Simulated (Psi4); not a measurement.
**HF/6-31G(d) (spherical functions) run of SiPH5O2 (SMILES O[SiH2]OP)**

Aim: the vertical ionisation energy of SiPH5O2 at HF/6-31G* (spherical functions), from 2 runs. 

The calculation is run with Psi4 1.11.

1 further run of the same task is left out (set aside as unsound or not needed).

**1. Starting point**

SiPH5O2 has 9 atoms, charge 0, and is taken as a singlet. As SMILES, `O[SiH2]OP`. Geometry: relaxed at PBE0-D4/def2-TZVP. This is one conformer, not always the lowest.

Bond lengths: O1–Si2 1.637 Å, Si2–O3 1.648 Å, O3–P4 1.646 Å, O1–H5 0.958 Å, Si2–H6 1.486 Å, Si2–H7 1.473 Å, P4–H8 1.424 Å, P4–H9 1.424 Å. Some angles: O1–Si2–O3 112.6°, Si2–O3–P4 125.8°, O1–Si2–H6 109.8°, O1–Si2–H7 106.9°, O3–Si2–H6 108.4°, O3–Si2–H7 105.8°, Si2–O1–H5 118.2°, O3–P4–H8 98.7°, O3–P4–H9 98.7°, H6–Si2–H7 113.3°.

**2. The energy at HF/6-31G(d) (spherical functions)**

Input file input.json:

```json
{
 "schema_name": "qcschema_input",
 "schema_version": 1,
 "molecule": {
  "schema_name": "qcschema_molecule",
  "schema_version": 2,
  "symbols": ["O", "Si", "O", "P", "H", "H", "H", "H", "H"],
  "geometry": [-0.58184667, 2.1624136, -3.10463105, 1.54522905, 1.06202608, -1.14592992, 0.57145318, -1.4703959, 0.38134673, -1.78049995, -1.57773234, 2.4143141, -1.88726948, 3.22557352, -2.43888054, 2.2121134, 3.03357735, 0.73944983, 3.71236697, 0.23338118, -2.6854898, -0.57806722, -3.00636529, 4.35128337, -3.04623851, -3.74978355, 1.45622295],
  "molecular_charge": 0,
  "molecular_multiplicity": 1,
  "fix_symmetry": "c1"
 },
 "driver": "energy",
 "model": {
  "method": "scf",
  "basis": "6-31G*"
 },
 "keywords": {
  "puream": true,
  "e_convergence": 1e-09,
  "d_convergence": 1e-08,
  "scf_type": "pk"
 }
}
```

Run with:

```
$ psi4 --qcschema input.json -n 1 --memory 2200MB
```

stdout:

```text
[...]
  Running in c1 symmetry.
[...]
  Nuclear repulsion =  233.152845786720434
[...]
  Multiplicity = 1
[...]
  Nalpha       = 25
  Nbeta        = 25
[...]
    Number of basis functions: 74
[...]
   @RHF iter   1:  -782.20956751741539   -7.62546e-01   7.28135e-03 ADIIS/DIIS
[...]
   @RHF iter  12:  -782.34644623443182   -2.04636e-12   3.70852e-09 DIIS
[...]
    Orbital Energies [Eh]
    ---------------------
    Doubly Occupied:
       1A    -79.978188     2A    -68.812631     3A    -20.569425
       4A    -20.567338     5A     -7.527781     6A     -6.165261
       7A     -5.421970     8A     -5.420792     9A     -5.419285
      10A     -4.272506    11A     -4.271669    12A     -4.271045
      13A     -1.362921    14A     -1.341136    15A     -0.861438
      16A     -0.752973    17A     -0.664926    18A     -0.622022
      19A     -0.609301    20A     -0.578681    21A     -0.545047
      22A     -0.511305    23A     -0.481596    24A     -0.457647
      25A     -0.374692
[...]
  @RHF Final Energy:  -782.34644623443182
   => Energetics <=
    Nuclear Repulsion Energy =            233.1528457867204338
    One-Electron Energy =               -1547.2754330910722729
    Two-Electron Energy =                 531.7761410699199587
    Total Energy =                       -782.3464462344318235
[...]
 Multipole Moments:
 ------------------------------------------------------------------------------------
     Multipole            Electronic (a.u.)      Nuclear  (a.u.)        Total (a.u.)
 ------------------------------------------------------------------------------------
 L = 1.  Multiply by 2.5417464519 to convert [e a0] to [Debye]
 Dipole X            :         -1.7124011            1.3339041           -0.3784970
 Dipole Y            :         -0.5044727            0.8263463            0.3218736
 Dipole Z            :          1.0448971           -0.5023799            0.5425172
 Magnitude           :                                                    0.7356545
[...]
```

The result, in JSON:

```text
{
 "driver": "energy",
 "model": {
  "method": "scf",
  "basis": "6-31G*"
 },
 "success": true,
 "return_result": -782.3464462344318,
 "properties": {
  "calcinfo_nbasis": 74,
  "calcinfo_nmo": 74,
  "calcinfo_nalpha": 25,
  "calcinfo_nbeta": 25,
  "calcinfo_natom": 9,
  "nuclear_repulsion_energy": 233.15284578672043,
  "return_energy": -782.3464462344318,
  "scf_one_electron_energy": -1547.2754330910723,
  "scf_two_electron_energy": 531.77614106992,
  "scf_dipole_moment": [-0.37849701665054414, 0.32187355635851445, 0.5425171833211737],
  "scf_total_energy": -782.3464462344318,
  "scf_iterations": 12
 }
}
```

Wall time 5.1 s (1 thread of Intel Xeon Platinum 8259CL at 2.50GHz (Skylake/Cascade Lake), shared host); peak memory 0.24 GiB.

**3. The doublet cation at the same level**

Input file job.py:

```python
import psi4

psi4.set_memory(2200000000)
psi4.set_num_threads(1)
psi4.core.set_output_file('output.dat', False)

m = psi4.geometry("""
1 2
O     -0.58184667     2.16241360    -3.10463105
Si     1.54522905     1.06202608    -1.14592992
O      0.57145318    -1.47039590     0.38134673
P     -1.78049995    -1.57773234     2.41431410
H     -1.88726948     3.22557352    -2.43888054
H      2.21211340     3.03357735     0.73944983
H      3.71236697     0.23338118    -2.68548980
H     -0.57806722    -3.00636529     4.35128337
H     -3.04623851    -3.74978355     1.45622295
units bohr
symmetry c1
""")

psi4.set_options({
    'reference': 'uhf',
    'puream': True,
    'e_convergence': 1e-09,
    'd_convergence': 1e-08,
    'scf_type': 'pk',
    'maxiter': 100,
})

energy_value, wavefunction = psi4.energy('hf/6-31G*', molecule=m, return_wfn=True)
print(f'hf/6-31G* energy: {energy_value:.10f} Eh')
```

Run with:

```
$ python job.py
```

output.dat:

```text
[...]
  Running in c1 symmetry.
[...]
  Nuclear repulsion =  233.152845786720434
[...]
  Multiplicity = 2
[...]
  Nalpha       = 25
  Nbeta        = 24
[...]
    Number of basis functions: 74
[...]
   @UHF iter   1:  -781.84717111309158   -4.00150e-01   7.56568e-03 ADIIS/DIIS
[...]
   @UHF iter  18:  -782.01443942630374   -4.20641e-12   7.18224e-09 DIIS
[...]
   @S^2 Observed:                7.627311129E-01
[...]
    Orbital Energies [Eh]
    ---------------------
    Alpha Occupied:
       1A    -80.311217     2A    -68.986370     3A    -20.846731
       4A    -20.725919     5A     -7.858878     6A     -6.340956
       7A     -5.761097     8A     -5.749138     9A     -5.749045
      10A     -4.448613    11A     -4.446719    12A     -4.445871
      13A     -1.629247    14A     -1.505736    15A     -1.156162
      16A     -0.953940    17A     -0.893309    18A     -0.880610
      19A     -0.867593    20A     -0.777628    21A     -0.748971
      22A     -0.728774    23A     -0.699816    24A     -0.672786
      25A     -0.629074
    Alpha Virtual:
[...]
  @UHF Final Energy:  -782.01443942630374
   => Energetics <=
    Nuclear Repulsion Energy =            233.1528457867204338
    One-Electron Energy =               -1535.7283613115487242
    Two-Electron Energy =                 520.5610760985244951
    Total Energy =                       -782.0144394263037384
  UHF NO Occupations:
  HONO-2 :   23  A 1.9991987
  HONO-1 :   24  A 1.9947384
[...]
 Multipole Moments:
 ------------------------------------------------------------------------------------
     Multipole            Electronic (a.u.)      Nuclear  (a.u.)        Total (a.u.)
 ------------------------------------------------------------------------------------
 L = 1.  Multiply by 2.5417464519 to convert [e a0] to [Debye]
 Dipole X            :         -2.9773512            1.3339041           -1.6434471
 Dipole Y            :         -1.5595296            0.8263463           -0.7331833
 Dipole Z            :          2.9856487           -0.5023799            2.4832687
 Magnitude           :                                                    3.0667735
[...]
```

On the terminal:

```text
hf/6-31G* energy: -782.0144394263 Eh
```

Wall time 5.7 s (1 thread of Intel Xeon Platinum 8259CL at 2.50GHz (Skylake/Cascade Lake), shared host); peak memory 0.24 GiB.

**4. Outcome**

At HF/6-31G* (spherical functions):

| quantity | value |
| --- | --- |
| singlet SiPH5O2: total energy | -782.34645 Eh |
| singlet SiPH5O2: dipole moment | 1.87 D |
| singlet SiPH5O2: HOMO energy | -10.20 eV |
| singlet SiPH5O2: LUMO energy | 3.59 eV |
| singlet SiPH5O2: HOMO–LUMO gap | 13.79 eV |
| doublet cation: total energy | -782.01444 Eh |
| doublet cation: HOMO energy (highest over α and β) | -17.06 eV |
| doublet cation: LUMO energy (lowest over α and β) | -7.93 eV |
| doublet cation: ⟨S²⟩ | 0.763 |
| vertical ionisation energy (to the doublet cation) | 9.034 eV |

**Reading.** Removing an electron at fixed nuclei costs 9.03 eV (208 kcal/mol). −ε(HOMO) before ionisation, 10.20 eV, is 1.16 eV above this ionisation energy.
